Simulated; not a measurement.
# B6MoPb: a trial structure relaxed

Aim: relax B6MoPb from this start, ZrTiF6 type (Fm-3m, No. 225), and see where it ends.

Program: an electronic-structure code. Level of theory: DFT PBE, scalar-relativistic, plane waves, PAW. These are calculated values, not measurements.

## 1. The starting structure

The structure is cubic, space group Fm-3m (No. 225). Conventional cell: a = 7.691 Å, b = 7.691 Å, c = 7.691 Å, α = 90.00°, β = 90.00°, γ = 90.00°. B (site symmetry 4mm) has 1 Pb at 1.87 Å and 1 Mo at 1.98 Å in its first shell of neighbours. Around Mo (site symmetry m-3m) lie 6 B at 1.98 Å. Around Pb (site symmetry m-3m) lie 6 B at 1.87 Å.

Coordinates:

```cif
data_structure
_symmetry_space_group_name_H-M 'P 1'
_symmetry_Int_Tables_number 1
_cell_length_a 5.4385
_cell_length_b 5.4385
_cell_length_c 5.4385
_cell_angle_alpha 60.000
_cell_angle_beta 60.000
_cell_angle_gamma 60.000
_cell_volume 113.74
loop_
_atom_site_label
_atom_site_type_symbol
_atom_site_fract_x
_atom_site_fract_y
_atom_site_fract_z
_atom_site_occupancy
B1 B 0.24318 0.24318 0.75682 1
B2 B 0.75682 0.75682 0.24318 1
B3 B 0.75682 0.24318 0.24318 1
B4 B 0.24318 0.75682 0.75682 1
B5 B 0.24318 0.75682 0.24318 1
B6 B 0.75682 0.24318 0.75682 1
Mo1 Mo 0.50000 0.50000 0.50000 1
Pb1 Pb 0.00000 0.00000 0.00000 1
```

## 2. Quick check of gap, pressure and forces

The input, input.yaml:

```yaml
crystal:
  lattice:
    - [0.0, 3.8455725399, 3.8455725399]
    - [3.8455725399, 0.0, 3.8455725399]
    - [3.8455725399, 3.8455725399, 0.0]
  atoms:
    - { symbol: B, position: [0.24318, 0.24318, 0.75682] }
    - { symbol: B, position: [0.75682, 0.75682, 0.24318] }
    - { symbol: B, position: [0.75682, 0.24318, 0.24318] }
    - { symbol: B, position: [0.24318, 0.75682, 0.75682] }
    - { symbol: B, position: [0.24318, 0.75682, 0.24318] }
    - { symbol: B, position: [0.75682, 0.24318, 0.75682] }
    - { symbol: Mo, position: [0.5, 0.5, 0.5] }
    - { symbol: Pb, position: [0.0, 0.0, 0.0] }
basis:
  ecutwfc: 420
kpoints:
  mp_grid: { grid: [4, 4, 4] }
hamiltonian:
  xc: pbe
scf:
  occupations: { method: gaussian, width: 0.1 }
  lower_state_search: "off"
output:
  forces: true
  stress: true
  eigenvalues: true
```

On the command line:

```console
$ dft run input.yaml --threads 1 --pin off --max-ram 2560MiB --backend cpu --events-out ev --progress --plain --runs-dir out
```

The program printed, shortened:

```text
[...]
SCF converged after 7 iterations
Free energy (F): -17768.481664 eV
[...]
E sigma→0 (E₀):  -17768.469911 eV
Entropy (-TS):   -0.023505 eV (-2.938 meV/atom)
Fermi energy:    8.914099 eV
[...]
--- Forces (eV/Å), atoms counted from 1 ---
  atom   1  B      0.00000000    -0.00000000     7.91387220
  atom   2  B      0.00000000     0.00000000    -7.91387220
  atom   3  B      7.91387220     0.00000000     0.00000000
  atom   4  B     -7.91387220    -0.00000000     0.00000000
  atom   5  B     -0.00000000     7.91387220    -0.00000000
  atom   6  B      0.00000000    -7.91387220     0.00000000
  atom   7  Mo    -0.00000000    -0.00000000     0.00000000
  atom   8  Pb     0.00000000     0.00000000    -0.00000000
[...]
--- Stress (GPa, compression-positive) ---
       59.287401      -0.000000       0.000000
       -0.000000      59.287401       0.000000
       -0.000000       0.000000      59.287401
  P = ⅓ Tr σ = 59.2874 GPa (592.874 kbar)
--- Band table (eV; the first three rows and the last of 8) ---
[...]
```

It took 3.1 s on 1 thread of Arm Neoverse V1, shared host; peak memory 0.37 GiB.

From the probe: pressure 59.3 GPa, largest force 7.91 eV/Å, gap on this mesh none (metal). With stress or forces this large, a rough relaxation on a coarse mesh goes ahead of the careful one.

## 3. Coarse relaxation

input.yaml, as its differences from that of step 2:

```diff
@@ -27 +27,6 @@
   eigenvalues: true
+relax:
+  adjacent_minimum: "off"
+  f_tol: 0.04
+  max_steps: 70
+  cell: { stress_tol: 0.4 }
```

On the command line:

```console
$ dft run input.yaml --threads 1 --pin off --max-ram 2560MiB --backend cpu --events-out ev --progress --plain --runs-dir out
```

The program printed:

```text
Warning: RAYON_NUM_THREADS=1 ignored (pool sized by the plan → 1); use --threads N
Engine: dft, aarch64-unknown-linux-gnu
Pseudopotentials: kind: paw
Pseudopotential: B, paw, valence charge 3, recommended cutoff 420 eV (normal), B.paw
Pseudopotential: Mo, paw, valence charge 14, recommended cutoff 420 eV (normal), Mo.paw
Pseudopotential: Pb, paw, valence charge 14, recommended cutoff 420 eV (normal), Pb.paw
Functional definition: PBE
  parameter kappa = 0.804
  parameter beta = 0.06672455060314922
  exchange = pbe_x(kappa = kappa, mu = beta*pi^2/3)
  correlation = pbe_c(beta = beta)
Crystal: 8 atoms, lattice volume = 113.740 Å³
Basis set: ecut = 420 eV, 2229 PW (Γ), exchange–correlation on 80×80×80 points (8 copies of the dense FFT grid, shifted against one another)
Bands: 31, of which v1, the nominal top of the filled ones, is band 23 counted from 1 (22 counted from 0)
Symmetry: 48 space group operations
Space group: Fm-3m (ITA 225), of the structure as read, at distance tolerance 4.8e-5 Å
k-points: 8 of 64
Non-local potential: B, projectors of the file, l = 0: 2, l = 1: 2, l = 2: 1
Non-local potential: Mo, projectors of the file, l = 0: 3, l = 1: 2, l = 2: 2, l = 3: 1
Non-local potential: Pb, projectors of the file, l = 0: 2, l = 1: 2, l = 2: 2, l = 3: 2
PAW form: soft (Blöchl's): semilocal exchange-correlation on the pseudo side does not see the compensation charge
PAW one-centre angular grid: B, 110 points (default); XC on 64 Gauss nodes
PAW one-centre angular grid: Mo, 590 points (default); XC on 64 Gauss nodes
PAW one-centre angular grid: Pb, 590 points (default); XC on 64 Gauss nodes
Initial density: superposition of atomic densities (neutral atoms: chi_scale 0, normalization atom), corrected by the library's trained network
Initial wavefunctions: pseudopotential atomic-orbital guess
Functional: x = pbe(κ = 0.804, μ = 0.2195149727645171), c = pbe(β = 0.06672455060314922)
SCF iter   1: F=—  HF=-17768.514468 eV  |F-HF|=—  |Δ(HF+E_count)|=         —  Δρ=1.18e-2  dr2=2.24e-1  ethr=1.77e-3  ⟨swp⟩=8.0  Hψ=1532  notcnv=0  defer=1
preconditioner: auto → LDOS  [insulator: Δε(μ)=0.100 eV  Ē_g=7.321 eV  σ=0.100 eV  W_gap=0.52  n_scr=26 (ndim 8)  ℏωp=18.4 eV  f_vac=0.043  D(μ)=4.26/eV (n_scr^D=26)  ε∞_Penn≈7.3  β→1.0]
SCF iter   2: F=—  HF=-17768.512738 eV  |F-HF|=—  |Δ(HF+E_count)|=   1.73e-3  Δρ=9.19e-3  dr2=1.69e-1  ethr=4.88e-4  ⟨swp⟩=3.2  Hψ=605  notcnv=0  defer=15
SCF iter   3: F=—  HF=-17768.483347 eV  |F-HF|=—  |Δ(HF+E_count)|=   2.94e-2  Δρ=1.77e-3  dr2=7.38e-3  ethr=3.68e-4  ⟨swp⟩=3.0  Hψ=428  notcnv=0  defer=15
SCF iter   4: F=—  HF=-17768.481831 eV  |F-HF|=—  |Δ(HF+E_count)|=   1.52e-3  Δρ=8.75e-4  dr2=1.31e-3  ethr=1.60e-5  ⟨swp⟩=3.0  Hψ=444  notcnv=0  defer=15
SCF iter   5: F=—  HF=-17768.481675 eV  |F-HF|=—  |Δ(HF+E_count)|=   1.56e-4  Δρ=2.37e-4  dr2=8.42e-5  ethr=2.86e-6  ⟨swp⟩=2.6  Hψ=427  notcnv=0  defer=15
SCF iter   6: F=—  HF=-17768.481664 eV  |F-HF|=—  |Δ(HF+E_count)|=   1.16e-5  Δρ=3.30e-5  dr2=1.30e-6  ethr=1.83e-7  ⟨swp⟩=3.0  Hψ=505  notcnv=0  defer=15
SCF iter   7: F=-17768.481664 eV  HF=-17768.481664 eV  |F-HF|=5.43e-9  |Δ(HF+E_count)|=   3.41e-7  Δρ=4.43e-6  dr2=1.38e-8  ethr=2.17e-10  ⟨swp⟩=14.1  Hψ=1708  notcnv=0
SCF 1 converged in 7 iterations: F = -17768.481664 eV  dr2 = 1.38e-8
relax step   1: F+E_penalty+E_count = -17768.48166400 eV  Δ(F+E_penalty+E_count) = +0.000e0 eV  max|allowed force component| = 7.914e0 eV/Å  Δτ_max = 0.0000 Å  P = +59.288 GPa  Ω = 113.740 Å³  (7 SCF iters, dr2 threshold 1.00e-7 eV, accepted)
Crystal: 8 atoms, lattice volume = 131.300 Å³
Basis set: ecut = 420 eV, 2637 PW (Γ), exchange–correlation on 80×80×80 points (8 copies of the dense FFT grid, shifted against one another)
Initial density: handed on by an earlier stage of this run
Initial wavefunctions: those handed on with the density
iter 1 solved again at ethr=2.79e-3 eV; its pass at ethr=3.10e-3 eV (dr2=1.28e0 eV) is discarded
SCF iter   1: F=—  HF=-17776.052105 eV  |F-HF|=—  |Δ(HF+E_count)|=         —  Δρ=2.77e-2  dr2=1.30e0  ethr=2.79e-3  ⟨swp⟩=1.1  Hψ=1870  notcnv=0
preconditioner: auto → LDOS  [insulator: Δε(μ)=0.229 eV  Ē_g=10.894 eV  σ=0.100 eV  W_gap=0.66  n_scr=26 (ndim 8)  ℏωp=20.0 eV  f_vac=0.075  D(μ)=4.78/eV (n_scr^D=26)  ε∞_Penn≈4.4  β→1.0]
SCF iter   2: F=—  HF=-17775.775574 eV  |F-HF|=—  |Δ(HF+E_count)|=   2.77e-1  Δρ=1.29e-2  dr2=3.83e-1  ethr=2.79e-3  ⟨swp⟩=3.1  Hψ=492  notcnv=0  defer=3
SCF iter   3: F=—  HF=-17775.726228 eV  |F-HF|=—  |Δ(HF+E_count)|=   4.93e-2  Δρ=5.51e-3  dr2=5.73e-2  ethr=8.33e-4  ⟨swp⟩=2.8  Hψ=459  notcnv=0  defer=12
SCF iter   4: F=—  HF=-17775.717254 eV  |F-HF|=—  |Δ(HF+E_count)|=   8.97e-3  Δρ=1.34e-3  dr2=3.21e-3  ethr=1.25e-4  ⟨swp⟩=2.5  Hψ=402  notcnv=0  defer=12
SCF iter   5: F=—  HF=-17775.716767 eV  |F-HF|=—  |Δ(HF+E_count)|=   4.87e-4  Δρ=3.72e-4  dr2=2.29e-4  ethr=6.98e-6  ⟨swp⟩=2.6  Hψ=425  notcnv=0  defer=12
SCF iter   6: F=—  HF=-17775.716753 eV  |F-HF|=—  |Δ(HF+E_count)|=   1.39e-5  Δρ=8.50e-5  dr2=1.16e-5  ethr=4.97e-7  ⟨swp⟩=2.1  Hψ=395  notcnv=0  defer=13
SCF iter   7: F=-17775.716752 eV  HF=-17775.716752 eV  |F-HF|=1.09e-8  |Δ(HF+E_count)|=   8.90e-7  Δρ=1.50e-5  dr2=4.01e-7  ethr=1.74e-9  ⟨swp⟩=13.2  Hψ=1722  notcnv=0
SCF 2 converged in 7 iterations: F = -17775.716752 eV  dr2 = 4.01e-7
relax step   2: F+E_penalty+E_count = -17775.71675190 eV  Δ(F+E_penalty+E_count) = -7.235e0 eV  max|allowed force component| = 2.463e0 eV/Å  Δτ_max = 0.0955 Å  P = +27.618 GPa  Ω = 131.300 Å³  energy of the carried Pulay correction = -1.235e-2 eV  (7 SCF iters, dr2 threshold 8.00e-7 eV, accepted)
Crystal: 8 atoms, lattice volume = 150.471 Å³
Basis set: ecut = 420 eV, 2891 PW (Γ), exchange–correlation on 80×80×80 points (8 copies of the dense FFT grid, shifted against one another)
iter 1 solved again at ethr=9.16e-4 eV; its pass at ethr=3.10e-3 eV (dr2=4.21e-1 eV) is discarded
SCF iter   1: F=—  HF=-17778.545666 eV  |F-HF|=—  |Δ(HF+E_count)|=         —  Δρ=1.42e-2  dr2=4.26e-1  ethr=9.16e-4  ⟨swp⟩=1.6  Hψ=1731  notcnv=0
preconditioner: auto → LDOS  [metal: Δε(μ)=0.051 eV  Ē_g=10.038 eV  σ=0.100 eV  W_gap=0.28  n_scr=26 (ndim 8)  ℏωp=18.7 eV  f_vac=0.096  D(μ)=7.15/eV (n_scr^D=58)  β→1.0]
SCF iter   2: F=—  HF=-17778.435117 eV  |F-HF|=—  |Δ(HF+E_count)|=   1.11e-1  Δρ=8.45e-3  dr2=9.02e-2  ethr=9.16e-4  ⟨swp⟩=3.1  Hψ=476  notcnv=0
SCF iter   3: F=—  HF=-17778.422205 eV  |F-HF|=—  |Δ(HF+E_count)|=   1.29e-2  Δρ=3.28e-3  dr2=2.64e-2  ethr=1.96e-4  ⟨swp⟩=3.2  Hψ=568  notcnv=0  defer=3
SCF iter   4: F=—  HF=-17778.417269 eV  |F-HF|=—  |Δ(HF+E_count)|=   4.94e-3  Δρ=1.91e-3  dr2=8.41e-3  ethr=5.75e-5  ⟨swp⟩=2.2  Hψ=413  notcnv=0  defer=6
SCF iter   5: F=—  HF=-17778.415081 eV  |F-HF|=—  |Δ(HF+E_count)|=   2.19e-3  Δρ=4.88e-4  dr2=4.24e-4  ethr=1.83e-5  ⟨swp⟩=2.0  Hψ=385  notcnv=0  defer=6
SCF iter   6: F=—  HF=-17778.414939 eV  |F-HF|=—  |Δ(HF+E_count)|=   1.42e-4  Δρ=6.30e-5  dr2=9.04e-6  ethr=9.21e-7  ⟨swp⟩=2.0  Hψ=404  notcnv=0  defer=6
SCF iter   7: F=-17778.414939 eV  HF=-17778.414939 eV  |F-HF|=5.89e-9  |Δ(HF+E_count)|=   1.20e-7  Δρ=1.28e-5  dr2=2.85e-7  ethr=1.74e-9  ⟨swp⟩=9.8  Hψ=1515  notcnv=0
SCF 3 converged in 7 iterations: F = -17778.414939 eV  dr2 = 2.85e-7
relax step   3: F+E_penalty+E_count = -17778.41493913 eV  Δ(F+E_penalty+E_count) = -2.698e0 eV  max|allowed force component| = 1.376e0 eV/Å  Δτ_max = 0.0421 Å  P = +11.369 GPa  Ω = 150.471 Å³  energy of the carried Pulay correction = -2.397e-2 eV  (7 SCF iters, dr2 threshold 8.00e-7 eV, accepted)
[... 12 lines left out ...]
relax step   4: F+E_penalty+E_count = -17779.53257384 eV  Δ(F+E_penalty+E_count) = -1.118e0 eV  max|allowed force component| = 5.782e-1 eV/Å  Δτ_max = 0.0505 Å  P = +3.555 GPa  Ω = 168.232 Å³  energy of the carried Pulay correction = -3.336e-2 eV  (7 SCF iters, dr2 threshold 8.00e-7 eV, accepted)
[... 12 lines left out ...]
relax step   5: F+E_penalty+E_count = -17779.68795513 eV  Δ(F+E_penalty+E_count) = -1.554e-1 eV  max|allowed force component| = 3.803e-1 eV/Å  Δτ_max = 0.0648 Å  P = -1.021 GPa  Ω = 186.580 Å³  energy of the carried Pulay correction = -4.193e-2 eV  (7 SCF iters, dr2 threshold 8.00e-7 eV, accepted)
[... 11 lines left out ...]
relax step   6: F+E_penalty+E_count = -17779.74121530 eV  Δ(F+E_penalty+E_count) = -5.326e-2 eV  max|allowed force component| = 3.132e-2 eV/Å  Δτ_max = 0.0223 Å  P = -0.024 GPa  Ω = 181.196 Å³  energy of the carried Pulay correction = -3.952e-2 eV  (6 SCF iters, dr2 threshold 8.00e-7 eV, accepted)
[... 12 lines left out ...]
relax step   7: F+E_penalty+E_count = -17779.97405825 eV  Δ(F+E_penalty+E_count) = -2.328e-1 eV  max|allowed force component| = 3.350e-2 eV/Å  Δτ_max = 0.0000 Å  P = +1.348 GPa  Ω = 181.196 Å³  stress off target by 1.35e0 GPa  SCF on the basis re-selected at this cell (its energy is not comparable with the rows above)  (7 SCF iters)
[... 12 lines left out ...]
relax step   8: F+E_penalty+E_count = -17779.99193914 eV  Δ(F+E_penalty+E_count) = -1.788e-2 eV  max|allowed force component| = 2.064e-2 eV/Å  Δτ_max = 0.0043 Å  P = +0.153 GPa  Ω = 185.519 Å³  energy of the carried Pulay correction = -1.876e-3 eV  (6 SCF iters, dr2 threshold 8.00e-7 eV, accepted)
iter 1 solved again at ethr=3.85e-7 eV; its pass at ethr=3.10e-3 eV (dr2=1.77e-4 eV) is discarded
SCF iter   1: F=—  HF=-17779.993583 eV  |F-HF|=—  |Δ(HF+E_count)|=         —  Δρ=5.04e-5  dr2=3.94e-7  ethr=3.85e-7  ⟨swp⟩=4.0  Hψ=1761  notcnv=0
preconditioner: auto → LDOS  [metal: Δε(μ)=0.070 eV  Ē_g=9.190 eV  σ=0.100 eV  W_gap=0.37  n_scr=26 (ndim 8)  ℏωp=16.8 eV  f_vac=0.134  D(μ)=6.54/eV (n_scr^D=58)  β→1.0]
SCF iter   2: F=—  HF=-17779.993844 eV  |F-HF|=—  |Δ(HF+E_count)|=   2.61e-4  Δρ=5.53e-6  dr2=4.13e-8  ethr=8.55e-10  ⟨swp⟩=3.1  Hψ=498  notcnv=0
SCF iter   3: F=-17779.993844 eV  HF=-17779.993844 eV  |F-HF|=8.24e-9  |Δ(HF+E_count)|=   1.13e-8  Δρ=1.47e-6  dr2=3.46e-9  ethr=1.11e-11  ⟨swp⟩=8.8  Hψ=1187  notcnv=0
SCF 9 converged in 3 iterations: F = -17779.993844 eV  dr2 = 3.46e-9
relax step   9: F+E_penalty+E_count = -17779.99384371 eV  Δ(F+E_penalty+E_count) = -1.905e-3 eV  max|allowed force component| = 2.074e-2 eV/Å  Δτ_max = 0.0000 Å  P = +0.151 GPa  Ω = 185.519 Å³  stress off target by 1.51e-1 GPa  SCF on the basis re-selected at this cell (its energy is not comparable with the rows above)  (3 SCF iters)
basis re-selected at this cell: Δ(F+E_penalty+E_count) = -1.905e-3 eV, ΔP = -0.002 GPa vs the last step (what re-selecting the basis moved, of the pressure what is left beyond the Pulay correction that the steps carried, after the strain that the cell walked since its last selection, with what the two solves' SCF thresholds leave and, on support functions, any second-order correction that the steps lacked; it is no measure of the basis error at this ecutwfc). This SCF's stress stands 1.51e-1 GPa from its target on what of the cell is left free (relax.cell.stress_tol is 4.00e-1 GPa) and its largest allowed force component is 2.07e-2 eV/Å (relax.f_tol is 4.00e-2 eV/Å): within both
SCF converged after 3 iterations
Free energy (F): -17779.993844 eV
Harris-Foulkes:  -17779.993844 eV  (|F-HF|=8.24e-9)
Internal energy: -17779.961120 eV  (E = F + TS)
E sigma→0 (E₀):  -17779.977482 eV
Entropy (-TS):   -0.032724 eV (-4.090 meV/atom)
Fermi energy:    3.869796 eV
--- Per-component energies (eV) ---
  E_band       = -441.760529
  E_kinetic    = 962.021030
  E_local      = -4115.416802  (includes V_loc(G=0)·N_el)
  E_nonlocal   = 583.750316
  E_hartree    = 1596.866187
  E_xc         = -572.963031
  E_vxc        = -558.729675  (∫ρ·V_xc dr)
  E_paw        = -14085.542219  (= ΣΔE_a)
  E_vpaw       = -507.120068  (= ΣTr[D̂ρ^β])
  E_aug_tail   = 0.000105  (compensation charges beyond the density's cutoff)
  E_ewald      = -2148.676706
  E_smearing   = -0.032724  (= −TS)
  E_closure    = 0.000000  (closes the sum)
  Σ components = -17779.993844   (vs F -17779.993844, Δ=0.00e0)
--- Forces (eV/Å), atoms counted from 1 ---
  atom   1  B     -0.00000000     0.00000000     0.02074145
  atom   2  B     -0.00000000    -0.00000000    -0.02074145
  atom   3  B      0.02074145     0.00000000     0.00000000
  atom   4  B     -0.02074145    -0.00000000    -0.00000000
  atom   5  B      0.00000000     0.02074145    -0.00000000
  atom   6  B     -0.00000000    -0.02074145    -0.00000000
  atom   7  Mo    -0.00000000    -0.00000000     0.00000000
  atom   8  Pb     0.00000000     0.00000000     0.00000000
  max |Σ_I F_I| component: 9.71e-17 eV/Å
--- Stress (GPa, compression-positive) ---
        0.150807      -0.000000      -0.000000
       -0.000000       0.150807      -0.000000
       -0.000000      -0.000000       0.150807
  P = ⅓ Tr σ = 0.1508 GPa (1.508 kbar)
--- Band table (eV; the first three rows and the last of 8) ---
  k-point 0: bands = ["-56.3850", "-30.6877", "-30.6877", "-30.6877", "-13.0639", "-13.0639", "-12.9123", "-12.9123", "-12.9123", "-6.5174", "-2.7703", "-1.9255", "-1.9255", "-1.8588", "-1.8588", "-1.8588", "0.7452", "0.7452", "0.7452", "1.7262", "1.7262", "1.7262", "2.9302", "2.9302", "5.6851", "5.6851", "5.6851", "6.0516", "6.3180", "6.3180", "6.3180"]
  k-point 1: bands = ["-56.3850", "-30.6877", "-30.6877", "-30.6877", "-13.0639", "-13.0639", "-12.9122", "-12.9121", "-12.9121", "-6.3958", "-3.5454", "-2.3051", "-2.3051", "-1.3285", "-1.3285", "-0.9705", "0.8116", "0.8300", "0.8300", "1.1057", "1.1057", "1.4229", "3.7299", "3.7299", "4.9593", "4.9593", "5.1454", "5.8633", "6.6236", "6.6236", "6.7221"]
  k-point 2: bands = ["-56.3850", "-30.6877", "-30.6877", "-30.6877", "-13.0640", "-13.0640", "-12.9120", "-12.9119", "-12.9119", "-6.2468", "-4.0379", "-2.4546", "-2.4546", "-0.9454", "-0.9454", "-0.1157", "0.2960", "0.4005", "0.4005", "1.1921", "1.1921", "1.5829", "4.0377", "4.0377", "4.3551", "4.9024", "4.9024", "6.1525", "6.4745", "6.4745", "6.9056"]
  k-point 7: bands = ["-56.3850", "-30.6877", "-30.6877", "-30.6877", "-13.0645", "-13.0638", "-12.9120", "-12.9120", "-12.9116", "-6.2134", "-3.7564", "-2.3360", "-2.3360", "-2.2025", "-1.6171", "-0.5760", "0.5398", "0.9893", "0.9893", "1.3021", "2.6099", "2.6099", "3.5711", "3.8157", "4.8907", "4.8907", "5.0724", "5.0724", "5.2944", "5.4678", "5.6904"]
--- Relaxed structure (7 steps of the walk, 7 accepted, 2 SCFs on fresh bases) ---
  F+E_penalty+E_count = -17779.99384371 eV   max|allowed force component| = 2.074e-2 eV/Å   (the final SCF, on the basis selected at the relaxed cell)
  cell:  # Å, volume = 185.5193 Å³
    - [1.1209820126899702e-33, 4.526748285024466, 4.526748285024465]
    - [4.526748285024466, 2.8279313128041124e-33, 4.526748285024465]
    - [4.526748285024466, 4.526748285024466, 2.1145793936516696e-33]
  atoms:
    - { symbol: B, position: [0.2737186756517005, 0.2737186756517005, 0.7262813243482995] }
    - { symbol: B, position: [0.7262813243482997, 0.7262813243482997, 0.27371867565170027] }
    - { symbol: B, position: [0.7262813243482997, 0.27371867565170055, 0.2737186756517004] }
    - { symbol: B, position: [0.2737186756517005, 0.7262813243482997, 0.7262813243482994] }
    - { symbol: B, position: [0.27371867565170055, 0.7262813243482997, 0.2737186756517004] }
    - { symbol: B, position: [0.7262813243482997, 0.2737186756517005, 0.7262813243482994] }
    - { symbol: Mo, position: [0.5000000000000001, 0.5000000000000001, 0.4999999999999999] }
    - { symbol: Pb, position: [2.481029552525502e-18, 2.2554814113867883e-19, -2.25548141138685e-19] }
```

Wall time 32 s (1 thread of Arm Neoverse V1, shared host); peak memory 0.45 GiB.

Relaxation path:

| step | energy from step 1 (eV/cell) | largest force component (eV/Å) | pressure (GPa) | volume (Å³) |
| --- | --- | --- | --- | --- |
| 1 | 0.0000 | 7.9138 | 59.29 | 113.74 |
| 2 | -7.2351 | 2.4626 | 27.62 | 131.30 |
| 3 | -9.9333 | 1.3760 | 11.37 | 150.47 |
| 4 | -11.0509 | 0.5782 | 3.55 | 168.23 |
| 5 | -11.2063 | 0.3803 | -1.02 | 186.58 |
| 6 | -11.2596 | 0.0313 | -0.02 | 181.20 |
| 7 | -11.4924 | 0.0335 | 1.35 | 181.20 |
| 8 | -11.5103 | 0.0206 | 0.15 | 185.52 |
| 9 | -11.5122 | 0.0207 | 0.15 | 185.52 |

Step 1 is the start. Steps 7, 9 each repeat the geometry before them on a plane-wave basis chosen anew, so the energy can jump there without any move.

Lengths and angles in the start's conventional setting:

|  | before | after | change |
| --- | --- | --- | --- |
| a (Å) | 7.691 | 9.053 | +17.7 % |
| b (Å) | 7.691 | 9.053 | +17.7 % |
| c (Å) | 7.691 | 9.053 | +17.7 % |
| volume (Å³/atom) | 14.22 | 23.19 | +63.1 % |
| shortest distance (Å) | 1.870 | 2.049 | +9.5 % |
| space group (0.01 Å) | Fm-3m | Fm-3m | same |

The run keeps the 48 symmetry operations of the start, so it could not have lowered the symmetry.

(Part 1 of 2 ends here.)
